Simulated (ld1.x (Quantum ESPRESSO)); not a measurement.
**Pseudopotential generation for cerium: PAW, PBEsol**

Task: generate the file, and judge it by its errors in other configurations, its logarithmic derivatives, its ghosts and its cutoff.

Program: ld1.x (Quantum ESPRESSO) 7.5. Reference atom: PBEsol, scalar-relativistic, spherical and spin-unpolarised. All values are calculated.

**1. The design**

The settings as typed:

| Item | Value |
| --- | --- |
| element | cerium (Ce, Z = 58) |
| type | PAW |
| frozen core | [Kr] 4d10 |
| valence charge | 12 |
| reference configuration | 4f1 5s2 5p6 5d1 6s2 6p0 |
| partial waves | 5s (bound): rcut 2.45, rcutus 2.65 bohr; 6s (bound): rcut 2.45, rcutus 2.65 bohr; 5p (bound): rcut 2.65, rcutus 3.15 bohr; 6p (bound, empty): rcut 2.65, rcutus 3.15 bohr; 5d (bound): rcut 3.50, rcutus 4.50 bohr; 5d channel at 0.45 Ry: rcut 3.50, rcutus 4.50 bohr; 4f (bound): rcut 0.85, rcutus 1.00 bohr; 4f channel at 1.45 Ry: rcut 0.85, rcutus 1.00 bohr |
| local potential | all-electron potential smoothed inside 3.40 bohr (lloc = -1) |
| core correction | Bessel-smoothed model core inside 0.75 bohr |
| augmentation charge | BESSEL, radius 0.60 bohr |

**2. The generation run**

Input file Ce.in:

```
 &input
   title='Ce', zed=58., rel=1, dft='PBESOL', iswitch=3,
   config='[Xe] 4f1 5d1 6s2 6p0',
   nld=4, rlderiv=4.90, eminld=-5.0, emaxld=5.0, deld=0.02
 /
 &inputp
   pseudotype=3, lpaw=.true., tm=.true., lloc=-1, rcloc=3.40,
   nlcc=.true., new_core_ps=.true., rcore=0.75,
   which_augfun='BESSEL', rmatch_augfun=0.60,
   file_pseudopw='Ce.UPF', file_wfcaegen='ae.wfc', file_wfcncgen='nc.wfc', file_beta='beta', file_chi='chi', file_wfcusgen='us.wfc'
 /
8
5S  1  0   2.00   0.00  2.45  2.65  0.0
6S  2  0   2.00   0.00  2.45  2.65  0.0
5P  2  1   6.00   0.00  2.65  3.15  0.0
6P  3  1   0.00   0.00  2.65  3.15  0.0
5D  3  2   1.00   0.00  3.50  4.50  0.0
5D  3  2   0.00   0.45  3.50  4.50  0.0
4F  4  3   1.00   0.00  0.85  1.00  0.0
4F  4  3   0.00   1.45  0.85  1.00  0.0
 &test
   configts(1)='4f1 5s2 5p6 5d1 6s2 6p0'
 /
```

Launch:

```
ld1.x < Ce.in > Ce.out
```

What the program wrote to Ce.out (without the banner and most projector matrices):

```text
     Program LD1 v.7.5
     --------------------------- All-electron run ----------------------------

     Ce
     scalar relativistic calculation

     atomic number is 58.00
     dft =PBESOL   lsd =0 sic =0 latt =0  beta=0.20 tr2=1.0E-14
     Exchange-correlation= PBESOL
                           (   1   4  10   8   0   0   0)
     mesh =1255 r(mesh) = 100.94310 a.u. xmin = -7.00 dx = 0.01250
     1 Ry =  13.60569312 eV, c = 137.03599908

     n l     nl                  e(Ry)          e(Ha)          e(eV)
     1 0     1S 1( 2.00)     -2958.5321     -1479.2660    -40252.8793
     2 0     2S 1( 2.00)      -473.7268      -236.8634     -6445.3818
     2 1     2P 1( 6.00)      -424.3235      -212.1617     -5773.2149
     3 0     3S 1( 2.00)      -101.9939       -50.9970     -1387.6982
     3 1     3P 1( 6.00)       -86.2843       -43.1422     -1173.9581
     4 0     4S 1( 2.00)       -20.6234       -10.3117      -280.5954
     4 1     4P 1( 6.00)       -15.4944        -7.7472      -210.8116
     3 2     3D 1(10.00)       -63.9573       -31.9787      -870.1839
     5 0     5S 1( 2.00)        -2.9850        -1.4925       -40.6124
     5 1     5P 1( 6.00)        -1.7070        -0.8535       -23.2247
     4 2     4D 1(10.00)        -8.1141        -4.0570      -110.3976
     4 3     4F 1( 1.00)        -0.3986        -0.1993        -5.4230
     5 2     5D 1( 1.00)        -0.2259        -0.1129        -3.0729
     6 0     6S 1( 2.00)        -0.2771        -0.1385        -3.7700
     6 1     6P 1( 0.00)        -0.0981        -0.0490        -1.3343

     final scf error:  4.6E-15 reached in  33 iterations

     Etot =  -17714.199227 Ry,   -8857.099613 Ha, -241013.958599 eV

     Ekin =   18774.876863 Ry,    9387.438431 Ha,  255445.213020 eV
     Encl =  -42917.060085 Ry,  -21458.530043 Ha, -583916.349258 eV
     Eh   =    6839.617506 Ry,    3419.808753 Ha,   93057.736867 eV
     Exc  =    -411.633511 Ry,    -205.816755 Ha,   -5600.559228 eV

     normalization and overlap integrals

     s(1S/1S) =  1.000000  <r> =   0.0246  <r2> =    0.0008  r(max) =   0.0158
     s(2S/2S) =  1.000000  <r> =   0.1052  <r2> =    0.0131  r(max) =   0.0887
     s(2P/2P) =  1.000000  <r> =   0.0924  <r2> =    0.0104  r(max) =   0.0717
     s(3S/3S) =  1.000000  <r> =   0.2788  <r2> =    0.0888  r(max) =   0.2534
     s(3P/3P) =  1.000000  <r> =   0.2768  <r2> =    0.0888  r(max) =   0.2502
     s(4S/4S) =  1.000000  <r> =   0.6375  <r2> =    0.4584  r(max) =   0.5928
     s(4P/4P) =  1.000000  <r> =   0.6750  <r2> =    0.5180  r(max) =   0.6154
     s(3D/3D) =  1.000000  <r> =   0.2537  <r2> =    0.0758  r(max) =   0.2049
     s(5S/5S) =  1.000000  <r> =   1.5165  <r2> =    2.5839  r(max) =   1.3697
     s(5P/5P) =  1.000000  <r> =   1.7596  <r2> =    3.5105  r(max) =   1.5520
     s(4D/4D) =  1.000000  <r> =   0.7445  <r2> =    0.6428  r(max) =   0.6551
     s(4F/4F) =  1.000000  <r> =   1.1046  <r2> =    1.6254  r(max) =   0.7061
     s(5D/5D) =  1.000000  <r> =   2.9501  <r2> =   10.5232  r(max) =   2.1751
     s(6S/6S) =  1.000000  <r> =   4.3238  <r2> =   21.1457  r(max) =   3.7231
     s(6P/6P) =  1.000000  <r> =   5.8520  <r2> =   39.2808  r(max) =   4.8407

     ------------------------ End of All-electron run ------------------------

     --------------------- Generating PAW atomic setup --------------------

      Generating local potential from pseudized AE potential:
      Matching radius rcloc =   3.4000

      Local pseudo, rcloc= 3.369 Estimated cut-off energy=     2.14 Ry

      Computing core charge for nlcc:

       r > 0.75 : true rho core
      Core charge pseudized with two Bessel functions
      Integrated core pseudo-charge :  25.17
      Wfc-us  5S rcutus= 2.624  Estimated cut-off energy=     8.21 Ry
      Wfc-us  6S rcutus= 2.624  Estimated cut-off energy=    16.67 Ry
      Wfc-us  5P rcutus= 3.125  Estimated cut-off energy=     8.96 Ry
      Wfc-us  6P rcutus= 3.125  Estimated cut-off energy=    16.76 Ry
      Wfc-us  5D rcutus= 4.547  Estimated cut-off energy=     5.73 Ry
      Wfc-us  5D rcutus= 4.547  Estimated cut-off energy=     4.96 Ry
      Wfc-us  4F rcutus= 0.990  Estimated cut-off energy=   158.15 Ry
      Wfc-us  4F rcutus= 0.990  Estimated cut-off energy=   166.16 Ry

     Required augmentation: BESSEL   radius:    0.600000
     Suggested rho cutoff for augmentation: 429.11 Ry

     Estimated PAW energy = -474.839006 Ryd

     The PAW screened D coefficients
    -0.47911     0.45470     0.00000     0.00000     0.00000     0.00000
     0.00000     0.00000
     0.45470     0.08588     0.00000     0.00000     0.00000     0.00000
     0.00000     0.00000
     0.00000     0.00000    -1.30840    -0.08313     0.00000     0.00000
     0.00000     0.00000
     0.00000     0.00000    -0.08313    -0.36828     0.00000     0.00000
     0.00000     0.00000
     0.00000     0.00000     0.00000     0.00000    -0.23728    -0.03837
     0.00000     0.00000
     0.00000     0.00000     0.00000     0.00000    -0.03837     0.08685
     0.00000     0.00000
     0.00000     0.00000     0.00000     0.00000     0.00000     0.00000
   -12.32814    -7.36571
     0.00000     0.00000     0.00000     0.00000     0.00000     0.00000
    -7.36571    -5.24739

     The PAW descreened D coefficients (US)
    -2.07439    -1.64247     0.00000     0.00000     0.00000     0.00000
     0.00000     0.00000
    -1.64247    -1.42661     0.00000     0.00000     0.00000     0.00000
     0.00000     0.00000
     0.00000     0.00000     1.52546    -1.49292     0.00000     0.00000
     0.00000     0.00000
     0.00000     0.00000    -1.49292    -2.15910     0.00000     0.00000
     0.00000     0.00000
     0.00000     0.00000     0.00000     0.00000     3.71172     2.52310
     0.00000     0.00000
     0.00000     0.00000     0.00000     0.00000     2.52310     1.29102
     0.00000     0.00000
     0.00000     0.00000     0.00000     0.00000     0.00000     0.00000
    -9.95266    -5.80108
     0.00000     0.00000     0.00000     0.00000     0.00000     0.00000
    -5.80108    -4.03422

     ------------------- End of pseudopotential generation -------------------

     [... the all-electron block is printed once more ...]


     Computing logarithmic derivative in   4.87113
     Computing logarithmic derivative in   4.87113
     Computing the partial wave expansion
     R is outside the sphere for l=    0 j= 0.00
     R is outside the sphere for l=    0 j= 0.00
     R is outside the sphere for l=    1 j= 0.00
     R is outside the sphere for l=    1 j= 0.00
     R is outside the sphere for l=    2 j= 0.00
     R is outside the sphere for l=    2 j= 0.00
     R is outside the sphere for l=    3 j= 0.00
     R is outside the sphere for l=    3 j= 0.00

     ---------------------- Testing the pseudopotential ----------------------

     Ce
     scalar relativistic calculation

     atomic number is 58.00   valence charge is 12.00
     dft = SLA  PW   PSX  PSC   lsd =0 sic =0 latt =0  beta=0.20 tr2=1.0E-14
     mesh =1255 r(mesh) = 100.94310 xmin = -7.00 dx = 0.01250

     n l     nl             e AE (Ry)        e PS (Ry)    De AE-PS (Ry)
     4 3     4F   1( 1.00)       -0.39859       -0.39858       -0.00000
     1 0     5S   1( 2.00)       -2.98496       -2.98494       -0.00002
     2 1     5P   1( 6.00)       -1.70699       -1.70698       -0.00000
     3 2     5D   1( 1.00)       -0.22586       -0.22586        0.00001
     2 0     6S   1( 2.00)       -0.27709       -0.27708       -0.00001
     3 1     6P   1( 0.00)       -0.09807       -0.09806       -0.00001

     eps = 1.1E-15  iter = 10

     Etot =  -17714.199227 Ry,   -8857.099613 Ha, -241013.958599 eV
     Etotps =  -474.839005 Ry,    -237.419502 Ha,   -6460.513780 eV

     Ekin =     139.090132 Ry,      69.545066 Ha,    1892.417657 eV
     Encl =    -265.290123 Ry,    -132.645061 Ha,   -3609.455997 eV
     Ehrt =      62.994475 Ry,      31.497237 Ha,     857.083489 eV
     Ecxc =    -411.633489 Ry,    -205.816744 Ha,   -5600.558929 eV
     (Ecc =     -78.096204 Ry,     -39.048102 Ha,   -1062.552991 eV)

     ---------------------- End of pseudopotential test ----------------------
```

Wall time 1.6 s (1 thread of Neoverse-V1, shared host). (Generation and the later configuration tests together.)

Partial waves on a coarse radial grid (AE all-electron, PS pseudo):

```
r (bohr)    5d AE   5d PS    6p AE    6p PS
   0.225   0.1250  0.0008   0.0733   0.0463
   0.450  -0.2283  0.0061  -0.1029   0.1699
   0.675  -0.2347  0.0198  -0.0694   0.3306
   0.900  -0.0232  0.0445   0.0681   0.4772
   1.125   0.2101  0.0810   0.1673   0.5644
   1.350   0.3940  0.1287   0.1987   0.5675
   1.575   0.5169  0.1848   0.1757   0.4879
   1.800   0.5869  0.2455   0.1188   0.3498
   2.025   0.6174  0.3060   0.0452   0.1886
   2.250   0.6204  0.3615  -0.0333   0.0371
   2.475   0.6058  0.4077  -0.1096  -0.0852
   2.700   0.5807  0.4413  -0.1799  -0.1754
   2.925   0.5499  0.4605  -0.2423  -0.2422
   3.150   0.5164  0.4652  -0.2964  -0.2964
   3.375   0.4821  0.4568  -0.3421  -0.3421
   3.600   0.4481  0.4380  -0.3798  -0.3798
   3.825   0.4149  0.4121  -0.4097  -0.4097
   4.050   0.3829  0.3826  -0.4325  -0.4325
   4.275   0.3523  0.3523  -0.4489  -0.4489
   4.500   0.3232  0.3232  -0.4593  -0.4593
   4.725   0.2958  0.2958  -0.4645  -0.4645
   4.950   0.2700  0.2700  -0.4650  -0.4650
   5.175   0.2459  0.2459  -0.4616  -0.4616
   5.400   0.2235  0.2235  -0.4548  -0.4548
   5.625   0.2026  0.2026  -0.4452  -0.4452
   5.850   0.1834  0.1834  -0.4334  -0.4334
```

**3. Testing the new file in other configurations**

Input file Ce.test.in:

```
 &input
   title='Ce', zed=58., rel=1, dft='PBESOL', iswitch=2,
   config='[Xe] 4f1 5d1 6s2 6p0'
 /
 &test
   file_pseudo='Ce.UPF', nconf=8,
   configts(1)='4f1 5s2 5p6 5d1 6s2 6p0',
   configts(2)='4f1 5s2 5p6 5d1 6s1 6p0',
   configts(3)='4f1 5s2 5p6 5d1 6s0 6p0',
   configts(4)='4f1 5s2 5p6 5d0 6s0 6p0',
   configts(5)='4f1 5s2 5p6 5d2 6s0 6p0',
   configts(6)='4f1 5s2 5p6 5d0 6s2 6p0',
   configts(7)='4f1 5s2 5p6 5d1 6s1.5 6p0',
   configts(8)='4f1 5s2 5p6 5d2 6s1 6p0'
 /
```

Launch:

```
ld1.x < Ce.test.in > Ce.test.out
```

Ce.test.out, the pseudopotential blocks:

```text
     ---------------------- Testing the pseudopotential ----------------------

     Ce
     scalar relativistic calculation

     atomic number is 58.00   valence charge is 12.00
     dft =SLA  PW   PSX  PSC   lsd =0 sic =0 latt =0  beta=0.20 tr2=1.0E-14
     mesh =1255 r(mesh) = 100.94310 xmin = -7.00 dx = 0.01250

     n l     nl             e AE (Ry)        e PS (Ry)    De AE-PS (Ry)
     4 3     4F   1( 1.00)       -0.39859       -0.39858       -0.00000
     1 0     5S   1( 2.00)       -2.98496       -2.98494       -0.00002
     2 1     5P   1( 6.00)       -1.70699       -1.70698       -0.00000
     3 2     5D   1( 1.00)       -0.22586       -0.22586        0.00001
     2 0     6S   1( 2.00)       -0.27709       -0.27708       -0.00001
     3 1     6P   1( 0.00)       -0.09807       -0.09806       -0.00001

     eps = 6.2E-16  iter = 10

     Etot =  -17714.199227 Ry,   -8857.099613 Ha, -241013.958600 eV
     Etotps =  -474.839005 Ry,    -237.419502 Ha,   -6460.513779 eV

     Ekin =     139.090132 Ry,      69.545066 Ha,    1892.417657 eV
     Encl =    -265.290123 Ry,    -132.645061 Ha,   -3609.455996 eV
     Ehrt =      62.994475 Ry,      31.497237 Ha,     857.083489 eV
     Ecxc =    -411.633489 Ry,    -205.816744 Ha,   -5600.558929 eV
     (Ecc =     -78.096204 Ry,     -39.048102 Ha,   -1062.552991 eV)

     ---------------------- End of pseudopotential test ----------------------
```

7 tests gave no usable energy difference (4f1 5s2 5p6 5d1 6s1 6p0; 4f1 5s2 5p6 5d1 6s0 6p0; 4f1 5s2 5p6 5d0 6s0 6p0; 4f1 5s2 5p6 5d2 6s0 6p0; others); the test run stopped with "negative rho".

**4. Logarithmic derivatives**

Taken from the files of the generation run. The phase is arctan(r·u′/u) with u = r·R, unwrapped, with energies in Ry. A pole is an energy at which the radial function vanishes at the test radius. The pseudo phase is shifted by a multiple of π to meet the all-electron one at the reference energy. Levels narrower than the energy grid can be missing from the poles. The last column is the largest difference on the grid between −1 and +1 Ry.

| channel | radius (bohr) | reference (Ry) | poles AE | poles PS | window around the reference with phases within 0.05 rad (Ry) | largest difference near zero (rad) |
| --- | --- | --- | --- | --- | --- | --- |
| s | 4.87 | -0.28 | -2.99, 0.12, 2.56 | -2.99, 0.12, 2.46 | below 1.1 | 0.020 |
| p | 4.87 | -0.10 | -1.71, 0.61, 3.22 | -1.71, 0.60, 2.68 | below 1.3 | 0.011 |
| d | 4.87 | -0.23 | -0.13, 1.58, 4.43 | -0.13, 1.29, 3.28 | below 1.1 | 0.042 |
| f | 4.87 | -0.40 | -0.38, 1.18, 3.18 | -0.38, 1.18, 3.23 | below 4.1 | 0.005 |

Phases (rad) along the scan:

```
E (Ry)    d AE    d PS     s AE     s PS
 -5.00   1.478   1.478    1.475    1.475
 -4.48   1.473   1.473    1.469    1.469
 -3.96   1.466   1.466    1.462    1.462
 -3.44   1.458   1.458    1.453    1.453
 -2.92   1.449   1.448   -1.699   -1.699
 -2.40   1.435   1.435   -1.716   -1.716
 -1.88   1.417   1.416   -1.740   -1.740
 -1.36   1.387   1.386   -1.784   -1.784
 -0.84   1.325   1.323   -1.900   -1.900
 -0.32   0.670   0.665   -3.679   -3.679
  0.20  -1.906  -1.908   -4.752   -4.752
  0.72  -3.962  -3.994   -4.976   -4.979
  1.24  -4.619  -4.688   -6.692   -6.785
  1.76  -4.749  -5.673   -7.690   -7.703
  2.28  -4.876  -7.710   -7.816   -7.827
  2.80  -5.711  -7.811   -7.882   -7.901
  3.32  -7.645  -7.857   -7.951   -8.011
  3.84  -7.789  -7.890   -8.111   -9.514
  4.36  -7.848  -7.923  -10.168  -10.868
  4.88  -7.894  -7.966  -10.840  -10.968
```

**5. Plane-wave convergence, by spherical Bessel functions**

This step uses the generator's waves and projectors in a separate script. Basis: spherical Bessel functions vanishing at 20 bohr, q² up to the cutoff; potential fixed at the reference.

All-electron valence levels (Ry): 5s -2.9850, 6s -0.2771, 5p -1.7070, 6p -0.0981, 5d -0.2259, 4f -0.3986. The lowest levels of each channel (Ry) by cutoff; the last column sums, over occupied levels, occupation times the distance from the level at 400 Ry. A positive value at high cutoff is not a bound level.

```
cutoff (Ry)     s #1     s #2     p #1     p #2     d #1     f #1  Σ f·Δε (mRy)
          8  -2.9842  -0.2633  -1.7063  -0.0775  -0.2258   0.0924         524.6
         15  -2.9849  -0.2769  -1.7070  -0.0977  -0.2259   0.0923         491.9
         25  -2.9849  -0.2771  -1.7070  -0.0980  -0.2259   0.0923         491.1
         35  -2.9850  -0.2771  -1.7070  -0.0980  -0.2259   0.0923         491.0
         50  -2.9850  -0.2771  -1.7070  -0.0980  -0.2259   0.0922         490.9
         70  -2.9850  -0.2771  -1.7070  -0.0980  -0.2259   0.0909         489.5
        100  -2.9850  -0.2771  -1.7070  -0.0980  -0.2259  -0.3192          79.5
        120  -2.9850  -0.2771  -1.7070  -0.0980  -0.2259  -0.3861          12.6
        140  -2.9850  -0.2771  -1.7070  -0.0980  -0.2259  -0.3960           2.7
        180  -2.9850  -0.2771  -1.7070  -0.0980  -0.2259  -0.3970           1.7
        200  -2.9850  -0.2771  -1.7070  -0.0980  -0.2259  -0.3979           0.8
        260  -2.9850  -0.2771  -1.7070  -0.0980  -0.2259  -0.3985           0.2
        400  -2.9850  -0.2771  -1.7070  -0.0980  -0.2259  -0.3987           0.0
```

The sum stays within 10 mRy from 140 Ry and within 1 mRy from 200 Ry. The sum leaves out empty levels, which can need more. Ghost test: no level below the all-electron spectrum of its channel (s, p, d, f tested).

**6. Outcome**

```
                                                quantity                        value
               cutoffs for 10 and 1 mRy, occupied levels            140 Ry and 200 Ry
                                            bound ghosts                   none found
                                     configuration tests  no usable energy difference
largest phase difference near zero energy, channels read                    0.042 rad
         lowest eigenvalue of the overlap (Bessel basis)                    0.095 (p)
```

The test run broke off, so later configurations gave nothing; no test gave an energy difference. It counts as very hard, with 140 Ry needed at the looser tolerance. The slowest occupied level is 4f: taken alone it needs 200 Ry to come within 1 mRy, against 15 Ry for 6s. It is free of bound ghosts as far as tested. Near zero energy the largest phase difference among the channels read is 0.04 rad, in the d channel. All of this concerns the isolated atom, not yet a solid.
